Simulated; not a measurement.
# Al3Ru: the cost of one run

Method: DFT PBE, scalar-relativistic, plane waves, PAW.

### 1 Starting point

It takes space group P4/mmm (No. 123, tetragonal). The conventional cell has a = 3.975 Å, b = 3.975 Å, c = 4.364 Å, α = 90.00°, β = 90.00°, γ = 90.00°. Around Al (site symmetry mmm) lie 8 Al at 2.81 to 2.95 Å and 4 Ru at 2.95 Å. Around Al (site symmetry 4/mmm) lie 4 Ru at 2.81 Å and 8 Al at 2.95 Å. Ru (site symmetry 4/mmm) has 12 Al at 2.81 to 2.95 Å as nearest neighbours.

Coordinates:

```
CELL_PARAMETERS angstrom
3.97529 0.00000 0.00000
0.00000 3.97529 0.00000
0.00000 0.00000 4.36423
ATOMIC_POSITIONS crystal
Al 0.00000 0.50000 0.50000
Al 0.50000 0.00000 0.50000
Al 0.00000 0.00000 0.00000
Ru 0.50000 0.50000 0.00000
```

The cell is invented: random cell by space group and Wyckoff sites (P4/mmm, No. 123). Its size is a rough estimate.

### 2 A first look at the guess

The input, input.yaml:

```yaml
crystal:
  lattice:
    - [3.97528614, 0.0, 0.0]
    - [0.0, 3.97528614, 0.0]
    - [0.0, 0.0, 4.3642347]
  atoms:
    - { symbol: Al, position: [0.0, 0.5, 0.5] }
    - { symbol: Al, position: [0.5, 0.0, 0.5] }
    - { symbol: Al, position: [0.0, 0.0, 0.0] }
    - { symbol: Ru, position: [0.5, 0.5, 0.0] }
basis:
  ecutwfc: 420
kpoints:
  mp_grid: { grid: [4, 4, 4] }
hamiltonian:
  xc: pbe
scf:
  occupations: { method: gaussian, width: 0.1 }
  lower_state_search: "off"
output:
  forces: true
  stress: true
  eigenvalues: true
```

Command:

```sh
$ dft run input.yaml --threads 1 --pin off --max-ram 2560MiB --backend cpu --events-out ev --progress --plain --runs-dir out
```

What time and memory should one allow on 1 thread of Arm Neoverse V2, shared host?

About 1.3 s, with a peak of 0.29 GiB.
